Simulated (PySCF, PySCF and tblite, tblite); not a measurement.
# C6H9FOSi: conformers and averaged spectra, part 3 of 4

PySCF and tblite. Atoms count from 0. Earlier steps stand in the parts before.

## 12. The ensemble: properties at B97-2/pcSseg-1 in acetonitrile

What the job is given:

```
{"job": {"study": "conf", "smiles": "C[SiH2][C@H]1CC(F)=C1C=O", "search": {"seed": 3253, "n_embed": 90, "ff_keep": 18, "window": 3.0, "nmax": 4, "temps": [150, 200, 250, 298.15, 400], "t_ref": 298.15, "order": 0.002}, "level": {"nmr": {"xc": "B97-2", "basis": "pcSseg-1", "solvent": "acetonitrile"}, "sp": {"xc": "B3LYP", "basis": "def2-SVP", "solvent": "acetonitrile"}}, "kind": "conf"}, "charge": 0, "multiplicity": 1}
C      2.321667     1.193093     0.174867
Si     1.334317    -0.318745     0.731388
C     -0.064210    -0.649422    -0.529603
C     -0.991896    -1.862436    -0.234750
C     -2.067289    -0.846359    -0.094603
F     -3.345228    -0.997817     0.251882
C     -1.295618     0.219469    -0.368690
C     -1.523172     1.642215    -0.435892
O     -0.667711     2.479818    -0.601203
H      3.041345     1.491097     0.931170
H      1.662505     2.036012    -0.014682
H      2.871099     0.992331    -0.741312
H      2.158556    -1.536235     0.754666
H      0.709803    -0.131842     2.046293
H      0.317772    -0.647923    -1.550248
H     -0.762790    -2.420751     0.671481
H     -1.119551    -2.561879    -1.059658
H     -2.588359     1.925692    -0.317619
```

The log of the run:

```text
conformer  sym    E(xTB)   E(DFT)   G(298.15 K)  weight  dipole/D
    1     C1      0.000    0.000    0.000   0.5208    3.308
    2     C1      0.349    0.261    0.201   0.3712    3.730
    3     C1      0.544    1.199    0.984   0.0989    4.316
    4     C1      2.098    2.579    2.401   0.0091    4.713

mean shielding (ppm) by class
class atoms           150 K      200 K      250 K   298.15 K      400 K
  0 C  0            194.263    194.435    194.519    194.564    194.619
  1 Si 1            390.461    390.708     390.81    390.851    390.882
  2 C  2            169.135    169.204    169.235    169.249     169.26
  3 C  3            148.671    148.692      148.7    148.702      148.7
  4 C  4             15.725      15.84     15.927     15.998      16.13
  5 F  5            230.973    231.011    231.026    231.021    230.959
  6 C  6             58.159     58.246      58.31     58.364     58.467
  7 C  7              0.775      0.736      0.711       0.69      0.648
  8 O  8           -246.613   -246.766    -246.98   -247.231   -247.827
  9 H  9,10,11       31.413     31.441     31.458      31.47     31.486
 10 H  12            27.619     27.629     27.643     27.656     27.679
 11 H  13            28.013      27.98     27.952      27.93     27.894
 12 H  14            29.748      29.75     29.751     29.751     29.749
 13 H  15            28.893     28.892      28.89     28.889     28.888
 14 H  16            28.434     28.437     28.439     28.441     28.443
 15 H  17            21.847     21.849     21.852     21.856     21.868
```

It took 3.3 min on 1 thread of Arm Neoverse V1, shared host. This counts the runs that the step sums up.

The search (ETKDG and KDG, MMFF94s, GFN2-xTB) embedded 90 structures, kept 6 distinct ones after the force field and 6 after xTB; 4 were carried on (window 3.0 kcal/mol at the search's own energies). Energies: B3LYP/def2-SVP in acetonitrile with D3(BJ).

The conformers at 298 K:

```
no.  group  mirror pair  ΔE xTB  ΔE DFT    ΔG  weight (%)  μ (D)  C0–Si1–C2–C3 (°)  C2–C6–C7–O8 (°)     A, B, C (GHz)
  1     C1           no    0.00    0.00  0.00        52.1   3.31              -180               -3  1.94, 1.01, 0.72
  2     C1           no    0.35    0.26  0.20        37.1   3.73               -63               -6  1.64, 1.12, 0.85
  3     C1           no    0.54    1.20  0.98         9.9   4.32                69               -5  1.78, 0.99, 0.68
  4     C1           no    2.10    2.58  2.40         0.9   4.71               -61             -180  1.75, 1.01, 0.81
```

Energies in kcal/mol. ΔG holds xTB vibrations and rotation, symmetry numbers and mirror pairs.

Weights (%) by temperature:

```
no.  150 K  200 K  250 K  298 K  400 K
  1   64.5   59.0   55.0   52.1   47.5
  2   33.6   36.4   37.2   37.1   35.8
  3    1.8    4.4    7.3    9.9   14.3
  4    0.0    0.1    0.4    0.9    2.3
```

How the weights hang on the way they are made:

```
                      scheme    1   2   3   4  mean μ (D)
             DFT free energy   52  37  10   1        3.58
DFT energy, symmetry counted   56  36   7   1        3.54
            DFT energy alone   56  36   7   1        3.54
xTB energy, symmetry counted   50  28  20   1        3.65
             xTB free energy   45  28  26   2        3.71
       lowest conformer only  100   0   0   0        3.31
               equal weights   25  25  25  25        4.02
```

Shifts against references run at the same level ($^{13}$C TMS 187.1, $^{1}$H TMS 31.80, $^{29}$Si TMS 354.2 ppm of shielding), by class of atoms, at 298 K:

```
       atoms                                 environment       no. 1       no. 2       no. 3     average
          C7                    aldehyde carbonyl carbon       186.0       186.9       186.3       186.4
          C4                  β carbon of a C=C–C=O unit       172.1       169.9       170.3       171.1
          C6                  α carbon of a C=C–C=O unit       129.5       127.8       128.2       128.7
          C3                             allylic sp3 CH2        38.7        38.0        38.6        38.4
          C2                 allylic sp3 CH bonded to Si        18.7        16.6        18.3        17.8
          C0                  methyl carbon bonded to Si        -5.5       -10.5        -6.4        -7.5
         H17     hydrogen on an aldehyde carbonyl carbon        9.95        9.96        9.91        9.94
         H12         hydrogen on a silicon bonded to 2 C        4.15        4.27        3.63        4.14
         H13         hydrogen on a silicon bonded to 2 C        3.62        4.06        4.41        3.87
         H16              hydrogen on an allylic sp3 CH2        3.39        3.32        3.35        3.36
         H15              hydrogen on an allylic sp3 CH2        2.90        2.91        2.96        2.91
         H14  hydrogen on an allylic sp3 CH bonded to Si        2.06        2.04        1.99        2.05
H9, H10, H11    hydrogen on a methyl carbon bonded to Si        0.61       -0.03        0.23        0.33
         Si1                  silicon bonded to 2 C, 2 H       -33.6       -41.5       -34.1       -36.6
          F5                            vinylic fluorine   230.8 (σ)   231.4 (σ)   231.9 (σ)   231.0 (σ)
          O8                             aldehyde oxygen  -246.5 (σ)  -246.5 (σ)  -251.2 (σ)  -247.2 (σ)
```

Effective distances for nuclear Overhauser effects, ⟨r⁻⁶⟩^(−1/6) over all pairs of two classes (Å): H15···H16 1.77; H12···H13 2.41; H14···H16 2.44; H12···H14 3.04; H14···H15 3.04; H13···H15 3.09; H9···H12 3.21; H9···H13 3.21.

## 13. Shieldings, conformer 1: HCTH407/pcSseg-1 in benzene

What the job is given:

```
{"job": {"xc": "HCTH407", "basis": "pcSseg-1", "solvent": "benzene", "kind": "nmr", "pop": false}, "charge": 0, "multiplicity": 1}
C      2.321667     1.193093     0.174867
Si     1.334317    -0.318745     0.731388
C     -0.064210    -0.649422    -0.529603
C     -0.991896    -1.862436    -0.234750
C     -2.067289    -0.846359    -0.094603
F     -3.345228    -0.997817     0.251882
C     -1.295618     0.219469    -0.368690
C     -1.523172     1.642215    -0.435892
O     -0.667711     2.479818    -0.601203
H      3.041345     1.491097     0.931170
H      1.662505     2.036012    -0.014682
H      2.871099     0.992331    -0.741312
H      2.158556    -1.536235     0.754666
H      0.709803    -0.131842     2.046293
H      0.317772    -0.647923    -1.550248
H     -0.762790    -2.420751     0.671481
H     -1.119551    -2.561879    -1.059658
H     -2.588359     1.925692    -0.317619
```

The log of the run:

```text
coarse grid: 15896 points
cycle   1  E = -698.1855692535  dE =  1.125e+00  |g| = 1.058e+00  |ddm| = 4.082e+00
cycle   2  E = -696.6605933520  dE =  1.525e+00  |g| = 2.654e+00  |ddm| = 5.005e+00
cycle   3  E = -698.3322005543  dE = -1.672e+00  |g| = 5.902e-01  |ddm| = 4.611e+00
cycle   4  E = -698.4117566214  dE = -7.956e-02  |g| = 1.926e-01  |ddm| = 8.378e-01
cycle   5  E = -698.4180317276  dE = -6.275e-03  |g| = 9.184e-02  |ddm| = 2.233e-01
cycle   6  E = -698.4196346519  dE = -1.603e-03  |g| = 4.024e-02  |ddm| = 1.113e-01
cycle   7  E = -698.4200688393  dE = -4.342e-04  |g| = 9.035e-03  |ddm| = 4.476e-02
cycle   8  E = -698.4200867911  dE = -1.795e-05  |g| = 2.446e-03  |ddm| = 1.195e-02
cycle   9  E = -698.4200881366  dE = -1.345e-06  |g| = 8.593e-04  |ddm| = 3.086e-03
final grid: 150336 points
cycle  10  E = -698.4841774387  dE = -1.300e-04  |g| = 1.252e-02  |ddm| = 6.538e-02
cycle  11  E = -698.4840923976  dE =  8.504e-05  |g| = 2.436e-02  |ddm| = 3.213e-02
cycle  12  E = -698.4841940427  dE = -1.016e-04  |g| = 6.347e-03  |ddm| = 2.668e-02
cycle  13  E = -698.4842027369  dE = -8.694e-06  |g| = 1.275e-03  |ddm| = 7.008e-03
cycle  14  E = -698.4842029892  dE = -2.523e-07  |g| = 4.232e-04  |ddm| = 1.312e-03
cycle  15  E = -698.4842030321  dE = -4.284e-08  |g| = 9.371e-05  |ddm| = 4.576e-04
cycle  16  E = -698.4842030339  dE = -1.823e-09  |g| = 2.823e-05  |ddm| = 1.007e-04
cycle  17  E = -698.4842030341  dE = -1.739e-10  |g| = 1.040e-05  |ddm| = 3.417e-05
converged SCF energy = -698.4842030341

GIAO shielding tensors (ppm)
atom      isotropic    diamagn.    paramagn.     s11        s22        s33       span
  0 C      189.981     252.352     -62.371    185.868    189.447    194.627      8.759
  1 Si     379.947     882.981    -503.034    335.525    377.662    426.654     91.129
  2 C      163.690     251.642     -87.952    147.866    159.916    183.288     35.421
  3 C      145.430     257.429    -111.998    130.947    146.158    159.186     28.239
  4 C       18.577     258.163    -239.586    -55.031     35.656     75.104    130.135
  5 F      211.950     473.491    -261.541     59.587    231.683    344.580    284.993
  6 C       55.434     264.142    -208.707    -23.177     85.695    103.785    126.962
  7 C        5.876     244.038    -238.162    -73.740     -7.636     99.005    172.745
  8 O     -271.410     405.013    -676.422   -862.756   -334.293    382.820   1245.577
  9 H       31.505      28.685       2.820     26.930     28.244     39.342     12.411
 10 H       30.167      32.445      -2.278     24.023     28.825     37.653     13.630
 11 H       31.357      30.675       0.682     27.242     28.898     37.932     10.690
 12 H       27.436      30.590      -3.153     23.731     26.431     32.146      8.415
 13 H       28.009      31.477      -3.468     24.718     27.168     32.140      7.422
 14 H       29.622      33.185      -3.562     25.365     28.522     34.979      9.614
 15 H       28.916      31.194      -2.277     25.082     28.423     33.244      8.162
 16 H       28.418      29.420      -1.001     25.063     26.290     33.902      8.839
 17 H       21.519      26.795      -5.275     18.913     20.990     24.655      5.742
```

Wall time 26 s (1 thread of Arm Neoverse V1, shared host); peak memory 0.85 GiB.

Key values: HOMO -6.02 eV, LUMO -2.78 eV; dipole 2.91 D.

## 14. Single-point energy, conformer 1: PBE0/6-311G** in benzene

Changed since step 13:

```diff
@@ -1,2 +1,2 @@
-{"job": {"xc": "HCTH407", "basis": "pcSseg-1", "solvent": "benzene", "kind": "nmr", "pop": false}, "charge": 0, "multiplicity": 1}
+{"job": {"xc": "PBE0", "basis": "6-311G**", "solvent": "benzene", "kind": "sp"}, "charge": 0, "multiplicity": 1}
 C      2.321667     1.193093     0.174867
```

The log of the run:

```text
coarse grid: 15896 points
cycle   1  E = -697.9171125781  dE =  1.366e+00  |g| = 9.295e-01  |ddm| = 3.579e+00
cycle   2  E = -697.4174957375  dE =  4.996e-01  |g| = 1.803e+00  |ddm| = 2.854e+00
cycle   3  E = -698.0795264551  dE = -6.620e-01  |g| = 2.262e-01  |ddm| = 2.249e+00
cycle   4  E = -698.0890953177  dE = -9.569e-03  |g| = 8.849e-02  |ddm| = 2.744e-01
cycle   5  E = -698.0904932535  dE = -1.398e-03  |g| = 1.898e-02  |ddm| = 7.741e-02
cycle   6  E = -698.0905559328  dE = -6.268e-05  |g| = 8.620e-03  |ddm| = 1.908e-02
cycle   7  E = -698.0905706444  dE = -1.471e-05  |g| = 2.403e-03  |ddm| = 6.838e-03
cycle   8  E = -698.0905719055  dE = -1.261e-06  |g| = 8.702e-04  |ddm| = 2.828e-03
final grid: 150336 points
cycle   9  E = -698.0966196043  dE = -3.628e-05  |g| = 1.228e-02  |ddm| = 3.530e-02
cycle  10  E = -698.0965530436  dE =  6.656e-05  |g| = 2.230e-02  |ddm| = 2.623e-02
cycle  11  E = -698.0966489244  dE = -9.588e-05  |g| = 2.578e-03  |ddm| = 1.879e-02
cycle  12  E = -698.0966502751  dE = -1.351e-06  |g| = 3.619e-04  |ddm| = 2.137e-03
cycle  13  E = -698.0966502922  dE = -1.711e-08  |g| = 2.122e-04  |ddm| = 5.232e-04
cycle  14  E = -698.0966502998  dE = -7.590e-09  |g| = 3.768e-05  |ddm| = 2.242e-04
cycle  15  E = -698.0966503001  dE = -3.026e-10  |g| = 1.354e-05  |ddm| = 4.303e-05
converged SCF energy = -698.0966503001
```

It took 19 s on 1 thread of Arm Neoverse V1, shared host; peak memory 0.87 GiB.

Key values: HOMO -7.34 eV, LUMO -1.67 eV; dipole 2.86 D.

## 15. Shieldings, conformer 2: HCTH407/pcSseg-1 in benzene

What the job is given:

```
{"job": {"xc": "HCTH407", "basis": "pcSseg-1", "solvent": "benzene", "kind": "nmr", "pop": false}, "charge": 0, "multiplicity": 1}
C     -1.970680    -0.752414     0.496581
Si    -1.370313     0.207252    -1.023611
C      0.447126     0.725078    -0.730610
C      0.749552     1.689980     0.452153
C      1.509755     0.547219     1.024990
F      2.129762     0.437025     2.200093
C      1.278489    -0.301178     0.009442
C      1.568088    -1.685365    -0.272460
O      1.066085    -2.316752    -1.172245
H     -3.030294    -0.977058     0.423703
H     -1.815983    -0.198448     1.419220
H     -1.441457    -1.697233     0.586149
H     -1.433690    -0.597521    -2.240227
H     -2.131090     1.456682    -1.178851
H      0.911086     1.045583    -1.662476
H     -0.114219     2.007893     1.033940
H      1.345276     2.565223     0.197367
H      2.293748    -2.149649     0.425184
```

The log of the run:

```text
coarse grid: 15896 points
cycle   1  E = -698.1830481082  dE =  1.127e+00  |g| = 1.061e+00  |ddm| = 4.090e+00
cycle   2  E = -696.7404697161  dE =  1.443e+00  |g| = 2.611e+00  |ddm| = 5.009e+00
cycle   3  E = -698.3376140111  dE = -1.597e+00  |g| = 5.707e-01  |ddm| = 4.598e+00
cycle   4  E = -698.4110910810  dE = -7.348e-02  |g| = 1.841e-01  |ddm| = 7.992e-01
cycle   5  E = -698.4170141300  dE = -5.923e-03  |g| = 8.413e-02  |ddm| = 2.247e-01
cycle   6  E = -698.4183146418  dE = -1.301e-03  |g| = 4.076e-02  |ddm| = 1.065e-01
cycle   7  E = -698.4187593400  dE = -4.447e-04  |g| = 7.942e-03  |ddm| = 4.256e-02
cycle   8  E = -698.4187732257  dE = -1.389e-05  |g| = 2.274e-03  |ddm| = 1.067e-02
cycle   9  E = -698.4187744076  dE = -1.182e-06  |g| = 7.835e-04  |ddm| = 3.280e-03
final grid: 150336 points
cycle  10  E = -698.4827241772  dE = -1.369e-04  |g| = 1.263e-02  |ddm| = 6.881e-02
cycle  11  E = -698.4826352415  dE =  8.894e-05  |g| = 2.438e-02  |ddm| = 3.334e-02
cycle  12  E = -698.4827419791  dE = -1.067e-04  |g| = 6.619e-03  |ddm| = 2.761e-02
cycle  13  E = -698.4827515860  dE = -9.607e-06  |g| = 1.136e-03  |ddm| = 7.033e-03
cycle  14  E = -698.4827517738  dE = -1.878e-07  |g| = 4.078e-04  |ddm| = 1.128e-03
cycle  15  E = -698.4827518115  dE = -3.768e-08  |g| = 9.973e-05  |ddm| = 4.534e-04
cycle  16  E = -698.4827518136  dE = -2.080e-09  |g| = 2.563e-05  |ddm| = 1.058e-04
cycle  17  E = -698.4827518137  dE = -1.464e-10  |g| = 7.500e-06  |ddm| = 3.193e-05
converged SCF energy = -698.4827518137

GIAO shielding tensors (ppm)
atom      isotropic    diamagn.    paramagn.     s11        s22        s33       span
  0 C      194.784     252.805     -58.021    191.461    194.651    198.241      6.780
  1 Si     388.823     882.530    -493.707    356.212    388.145    422.111     65.898
  2 C      165.820     253.916     -88.096    144.680    164.437    188.342     43.662
  3 C      146.125     256.852    -110.727    131.391    147.727    159.257     27.866
  4 C       21.023     256.087    -235.064    -50.772     38.230     75.609    126.381
  5 F      213.028     474.515    -261.486     60.762    235.808    342.514    281.753
  6 C       57.288     266.032    -208.744    -23.801     90.501    105.165    128.966
  7 C        5.063     244.430    -239.367    -74.227     -9.724     99.139    173.366
  8 O     -275.264     404.375    -679.639   -871.907   -342.542    388.655   1260.562
  9 H       31.666      28.882       2.785     27.161     27.944     39.894     12.732
 10 H       31.798      32.850      -1.053     26.757     30.707     37.929     11.171
 11 H       31.713      32.889      -1.176     26.953     30.311     37.876     10.922
 12 H       27.225      30.439      -3.214     24.131     25.020     32.525      8.395
 13 H       27.543      30.110      -2.566     24.433     25.640     32.557      8.124
 14 H       29.611      31.874      -2.263     25.009     27.528     36.295     11.286
 15 H       28.941      32.237      -3.297     25.339     28.690     32.793      7.454
 16 H       28.484      29.116      -0.633     25.075     26.067     34.309      9.234
 17 H       21.488      27.374      -5.886     19.119     20.539     24.806      5.687
```

Wall time 27 s (1 thread of Arm Neoverse V1, shared host); peak memory 0.94 GiB.

In short: HOMO -6.03 eV, LUMO -2.79 eV; dipole 3.23 D.

## 16. Single-point energy, conformer 2: PBE0/6-311G** in benzene

Changed since step 15:

```diff
@@ -1,2 +1,2 @@
-{"job": {"xc": "HCTH407", "basis": "pcSseg-1", "solvent": "benzene", "kind": "nmr", "pop": false}, "charge": 0, "multiplicity": 1}
+{"job": {"xc": "PBE0", "basis": "6-311G**", "solvent": "benzene", "kind": "sp"}, "charge": 0, "multiplicity": 1}
 C     -1.970680    -0.752414     0.496581
```

The log of the run:

```text
coarse grid: 15896 points
cycle   1  E = -697.9152499638  dE =  1.367e+00  |g| = 9.312e-01  |ddm| = 3.587e+00
cycle   2  E = -697.4153979500  dE =  4.999e-01  |g| = 1.806e+00  |ddm| = 2.891e+00
cycle   3  E = -698.0784476246  dE = -6.630e-01  |g| = 2.276e-01  |ddm| = 2.278e+00
cycle   4  E = -698.0880619544  dE = -9.614e-03  |g| = 9.029e-02  |ddm| = 2.780e-01
cycle   5  E = -698.0895730062  dE = -1.511e-03  |g| = 1.735e-02  |ddm| = 8.056e-02
cycle   6  E = -698.0896223608  dE = -4.935e-05  |g| = 8.790e-03  |ddm| = 1.746e-02
cycle   7  E = -698.0896381130  dE = -1.575e-05  |g| = 2.381e-03  |ddm| = 7.129e-03
cycle   8  E = -698.0896393498  dE = -1.237e-06  |g| = 8.693e-04  |ddm| = 2.959e-03
final grid: 150336 points
cycle   9  E = -698.0953957826  dE = -3.704e-05  |g| = 1.261e-02  |ddm| = 3.697e-02
cycle  10  E = -698.0953241792  dE =  7.160e-05  |g| = 2.297e-02  |ddm| = 2.712e-02
cycle  11  E = -698.0954268878  dE = -1.027e-04  |g| = 2.628e-03  |ddm| = 1.957e-02
cycle  12  E = -698.0954282867  dE = -1.399e-06  |g| = 3.605e-04  |ddm| = 2.181e-03
cycle  13  E = -698.0954283050  dE = -1.833e-08  |g| = 2.069e-04  |ddm| = 5.108e-04
cycle  14  E = -698.0954283120  dE = -7.039e-09  |g| = 3.919e-05  |ddm| = 2.212e-04
cycle  15  E = -698.0954283124  dE = -3.236e-10  |g| = 1.332e-05  |ddm| = 4.815e-05
converged SCF energy = -698.0954283124
```

Run time: 19 s. Hardware: 1 thread of Arm Neoverse V1, shared host; peak memory 0.89 GiB.

Key values: HOMO -7.34 eV, LUMO -1.68 eV; dipole 3.17 D.

(Part 3 of 4 ends here.)
